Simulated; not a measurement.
## CH5AlO3, SMILES C[O][Al]([OH])[OH]: vertical energies of changing the electron count, step by step

Computed with an electronic-structure code, Python API.

Contents of `ch5alo3.xyz`:
```text
10

C    -0.61070    0.84880    1.19580
O    -1.32640    0.35730    0.06690
Al   -0.15000   -0.58440   -0.99010
O     0.24290   -2.35870   -0.66100
O     0.81700    0.26320   -2.32120
H     0.13490    1.62650    0.87550
H    -0.21080    0.09040    1.83010
H    -1.35620    1.47240    1.78900
H     0.90640   -2.36900    0.04960
H     1.63590    0.60240   -1.83180
```

Interactive session:
```pycon
>>> import dft
>>> def energy_of(molecule, charge=0, unpaired=0):
...     calc = molecule.calculation().basis(gaussian='def2-SVPD').functional('b3lyp')
...     if charge:
...         calc = calc.charge(charge)
...     if unpaired:
...         calc = calc.spin('collinear', total=unpaired)
...     return calc.run(threads=1, pin='off').report['free_energy_ev']
...
>>> geometry = dft.Crystal.molecule_from_extxyz('ch5alo3.xyz')
>>> parent = energy_of(geometry, 0, 0)

>>> cation = energy_of(geometry, 1, 1)
>>> print(f'E(N)   = {parent:.5f} eV')
E(N)   = -13853.03449 eV
>>> print(f'E(N-1) = {cation:.5f} eV  (1 unpaired)')
E(N-1) = -13842.85471 eV  (1 unpaired)
>>> print(f'vertical ionisation energy {cation - parent:.3f} eV')
vertical ionisation energy 10.180 eV
>>> anion = energy_of(geometry, -1, 1)
>>> print(f'E(N+1) = {anion:.5f} eV  (1 unpaired)')
E(N+1) = -13853.40794 eV  (1 unpaired)
>>> print(f'vertical electron affinity {parent - anion:.3f} eV' + ('' if anion < parent else ' (unbound in this basis)'))
vertical electron affinity 0.373 eV
>>> print(f'fundamental gap IP - EA = {cation + anion - 2 * parent:.3f} eV')
fundamental gap IP - EA = 9.806 eV
```

At this unrelaxed geometry removing an electron costs 10.18 eV and adding one releases 0.37 eV.

What to keep in mind:
- Total energies depend on the basis set; only differences at equal settings carry meaning.
- The geometry is a force-field or estimated start, not a minimum of this method, and the basis set is short of its limit. All parts are taken at fixed geometry, without zero-point energy. At an unrelaxed start these energies can be a whole eV from those at the minimum, and a small affinity can change sign.
- b3lyp holds the VWN-RPA fit, as in Gaussian; the form of ORCA and Turbomole is b3lyp5.
- Timing: 43 s on 1 thread of Intel(R) Xeon(R) Platinum 8259CL CPU @ 2.50GHz (Skylake/Cascade Lake) (shared host), peak memory 0.49 GiB.

(Lines on the test bed's own set-up are left out of the output.)
